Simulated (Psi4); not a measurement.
# M06-2X/def2-SVP (core potential) run of SnCl4 (tin tetrachloride)

Aim: the energy change on altering one bond length of SnCl4 (tin tetrachloride) at M06-2X/def2-SVP (core potential), from 2 runs. 

Program for the calculation: Psi4 1.11.

1 further run of the same task is left out (it didn't finish).

## (1) Starting point

SnCl4: 5 atoms, total charge 0, spin state singlet. SMILES: `[Cl][Sn]([Cl])([Cl])[Cl]`. The shape is that of a PBE0-D4/def2-TZVP optimisation.

Bond lengths: Cl1–Sn2 2.287 Å, Sn2–Cl3 2.287 Å, Sn2–Cl4 2.287 Å, Sn2–Cl5 2.287 Å. Angles: Cl1–Sn2–Cl3 109.5°, Cl1–Sn2–Cl4 109.5°, Cl1–Sn2–Cl5 109.5°, Cl3–Sn2–Cl4 109.5°, Cl3–Sn2–Cl5 109.5°, Cl4–Sn2–Cl5 109.5°.

## (2) The energy at M06-2X/def2-SVP (core potential)

Contents of input.inp:

```
memory 2200 MB

molecule system {
  Cl    -1.096620    -0.161700     2.000940
  Sn    -0.000010     0.000000    -0.000030
  Cl     1.898840    -1.273760     0.066050
  Cl    -1.361990    -0.748170    -1.678550
  Cl     0.559780     2.183620    -0.388420
  symmetry c1
}

set {
  puream               true
  e_convergence        1e-09
  d_convergence        1e-08
  scf_type             pk
  dft_radial_points    99
  dft_spherical_points 590
}

e_tot, wfn = energy("m06-2x/def2-SVP", return_wfn=True)
oeprop(wfn, "QUADRUPOLE", "MAYER_INDICES", "DIPOLE")
```

Command:

```bash
psi4 -n 1 input.inp input.out
```

input.out:

```text
[...]
    !!!  WARNING: ECP capability is in beta. Please check occupations closely.  !!!
[...]
  Running in c1 symmetry.
[...]
  Nuclear repulsion =  591.733398551291884
[...]
  Multiplicity = 1
[...]
  Nalpha       = 45
  Nbeta        = 45
[...]
    Number of basis functions: 98
[...]
   @RKS iter   1: -2054.52779618736713   -1.21841e+00   3.42836e-03 DIIS/ADIIS
[...]
   @RKS iter  10: -2054.58605672851036   -5.45697e-12   4.17727e-09 DIIS
[...]
    Orbital Energies [Eh]
    ---------------------
    Doubly Occupied:
       1A   -102.660975     2A   -102.660908     3A   -102.660897
       4A   -102.660888     5A     -9.830851     6A     -9.830823
       7A     -9.830813     8A     -9.830805     9A     -7.556665
      10A     -7.556656    11A     -7.556645    12A     -7.556638
      13A     -7.551510    14A     -7.551507    15A     -7.551504
      16A     -7.551497    17A     -7.551490    18A     -7.551486
      19A     -7.551480    20A     -7.551480    21A     -5.440549
      22A     -3.755832    23A     -3.755832    24A     -3.755831
      25A     -1.272177    26A     -1.272174    27A     -1.272174
      28A     -1.265265    29A     -1.265263    30A     -0.958579
      31A     -0.924352    32A     -0.924342    33A     -0.924340
      34A     -0.598071    35A     -0.481009    36A     -0.481004
[...]
  @RKS Final Energy: -2054.58605672851036
   => Energetics <=
    Nuclear Repulsion Energy =            591.7333985512918844
    One-Electron Energy =               -4096.7218820569078161
    Two-Electron Energy =                1512.7200657757819044
    DFT Exchange-Correlation Energy =     -62.3176389986764860
    Empirical Dispersion Energy =           0.0000000000000000
    VV10 Nonlocal Energy =                  0.0000000000000000
    Total Energy =                      -2054.5860567285103571
[...]
 Multipole Moments:
 ------------------------------------------------------------------------------------
     Multipole            Electronic (a.u.)      Nuclear  (a.u.)        Total (a.u.)
 ------------------------------------------------------------------------------------
 L = 1.  Multiply by 2.5417464519 to convert [e a0] to [Debye]
 Dipole X            :         -0.0004943            0.0004616           -0.0000327
 Dipole Y            :          0.0000546           -0.0000923           -0.0000377
 Dipole Z            :         -0.0014406            0.0012924           -0.0001482
 Magnitude           :                                                    0.0001564
 L = 2.  Multiply by 1.3450342976 to convert [e a0^2] to [Debye ang]
 Quadrupole XX       :       -480.3596761          423.5324527          -56.8272233
 Quadrupole XY       :         -0.0000958            0.0002354            0.0001396
[...]
```

Run time: 11 s. Hardware: 1 thread of Intel Xeon 6975P-C (Granite Rapids), shared host; peak memory 1 GiB.

## (3) The distorted shape, same level

Contents of calc.py:

```python
import psi4

psi4.set_memory('2200 MB')
psi4.set_num_threads(1)
psi4.core.set_output_file('output.dat', False)

m = psi4.geometry("""
Cl    -0.415626     0.212387     2.840205
Sn     0.680984     0.374087     0.839235
Cl     2.579834    -0.899673     0.905315
Cl    -1.361990    -0.748170    -1.678550
Cl     1.240774     2.557707     0.450845
symmetry c1
""")

psi4.set_options({
    'basis': 'def2-SVP',
    'reference': 'rks',
    'puream': True,
    'e_convergence': 1e-09,
    'd_convergence': 1e-08,
    'scf_type': 'pk',
    'dft_radial_points': 99,
    'dft_spherical_points': 590,
})

result = psi4.energy('m06-2x', molecule=m)
print(f'm06-2x energy: {result:.10f} Eh')
for k, v in sorted(psi4.core.scalar_variables().items()):
    print(f'{k:45s} {v:18.10f}')
```

Command:

```bash
python calc.py
```

output.dat:

```text
[...]
    !!!  WARNING: ECP capability is in beta. Please check occupations closely.  !!!
[...]
  Running in c1 symmetry.
[...]
  Nuclear repulsion =  537.359501363534491
[...]
  Multiplicity = 1
[...]
  Nalpha       = 45
  Nbeta        = 45
[...]
    Number of basis functions: 98
[...]
   @RKS iter   1: -2054.33037197199474   -1.36306e+00   4.32283e-03 ADIIS/DIIS
[...]
   @RKS iter  14: -2054.47903136066589   -2.31921e-11   3.26441e-09 DIIS
[...]
    Orbital Energies [Eh]
    ---------------------
    Doubly Occupied:
       1A   -102.688492     2A   -102.688434     3A   -102.688426
       4A   -102.595219     5A     -9.858173     6A     -9.858148
       7A     -9.858141     8A     -9.759654     9A     -7.584109
      10A     -7.584101    11A     -7.584092    12A     -7.578703
      13A     -7.578694    14A     -7.578685    15A     -7.578515
      16A     -7.578511    17A     -7.578503    18A     -7.486833
      19A     -7.480073    20A     -7.480073    21A     -5.469282
      22A     -3.785167    23A     -3.783359    24A     -3.783359
      25A     -1.299151    26A     -1.299149    27A     -1.295031
      28A     -1.292536    29A     -1.292535    30A     -0.974758
      31A     -0.948808    32A     -0.948800    33A     -0.827408
      34A     -0.611136    35A     -0.498002    36A     -0.498001
[...]
  @RKS Final Energy: -2054.47903136066589
   => Energetics <=
    Nuclear Repulsion Energy =            537.3595013635344912
    One-Electron Energy =               -3987.4462084322726696
    Two-Electron Energy =                1457.8642449469539315
    DFT Exchange-Correlation Energy =     -62.2565692388815535
    Empirical Dispersion Energy =           0.0000000000000000
    VV10 Nonlocal Energy =                  0.0000000000000000
    Total Energy =                      -2054.4790313606658856
[...]
 Multipole Moments:
 ------------------------------------------------------------------------------------
     Multipole            Electronic (a.u.)      Nuclear  (a.u.)        Total (a.u.)
 ------------------------------------------------------------------------------------
 L = 1.  Multiply by 2.5417464519 to convert [e a0] to [Debye]
 Dipole X            :          7.2588976           -6.2860513            0.9728462
 Dipole Y            :          3.9878602           -3.4534308            0.5344295
 Dipole Z            :          8.9450943           -7.7462799            1.1988144
 Magnitude           :                                                    1.6337688
[...]
```

On the terminal:

```text
m06-2x energy: -2054.4790313607 Eh
CURRENT ENERGY                                  -2054.4790313607
CURRENT REFERENCE ENERGY                        -2054.4790313607
DD SOLVATION ENERGY                                 0.0000000000
DFT FUNCTIONAL TOTAL ENERGY                     -2054.4790313607
DFT TOTAL ENERGY                                -2054.4790313607
DFT VV10 ENERGY                                     0.0000000000
DFT XC ENERGY                                     -62.2565692389
GRID ELECTRONS ALPHA                               45.0000002233
GRID ELECTRONS BETA                                45.0000002233
GRID ELECTRONS TOTAL                               90.0000004466
NUCLEAR REPULSION ENERGY                          537.3595013635
ONE-ELECTRON ENERGY                             -3987.4462084323
PCM POLARIZATION ENERGY                             0.0000000000
PE ENERGY                                           0.0000000000
SCF ITERATION ENERGY                            -2054.4790313607
SCF ITERATIONS                                     14.0000000000
SCF TOTAL ENERGY                                -2054.4790313607
TWO-ELECTRON ENERGY                              1457.8642449470
XC GRID RADIAL POINTS                              99.0000000000
XC GRID SPHERICAL POINTS                          590.0000000000
XC GRID TOTAL POINTS                           272147.0000000000
```

Wall time 14 s (1 thread of Intel Xeon 6975P-C (Granite Rapids), shared host); peak memory 0.94 GiB.

## (4) Results

At M06-2X/def2-SVP (core potential):

| quantity | value |
| --- | --- |
| first shape: total energy | -2054.58606 Eh |
| first shape: dipole moment | 0.00 D |
| first shape: HOMO energy | -11.02 eV |
| first shape: LUMO energy | -1.83 eV |
| first shape: HOMO–LUMO gap | 9.19 eV |
| distorted shape: total energy | -2054.47903 Eh |
| distorted shape: dipole moment | 4.15 D |
| distorted shape: HOMO energy | -9.08 eV |
| distorted shape: LUMO energy | -4.61 eV |
| distorted shape: HOMO–LUMO gap | 4.47 eV |
| energy change with the Sn2–Cl4 bond stretched from 2.287 to 3.431 Å | 2.912 eV |

**Reading.** With the Sn2–Cl4 bond stretched from 2.287 to 3.431 Å the energy rises by 2.91 eV (281 kJ/mol). The first shape isn't relaxed at this level, so the change isn't measured from a minimum.
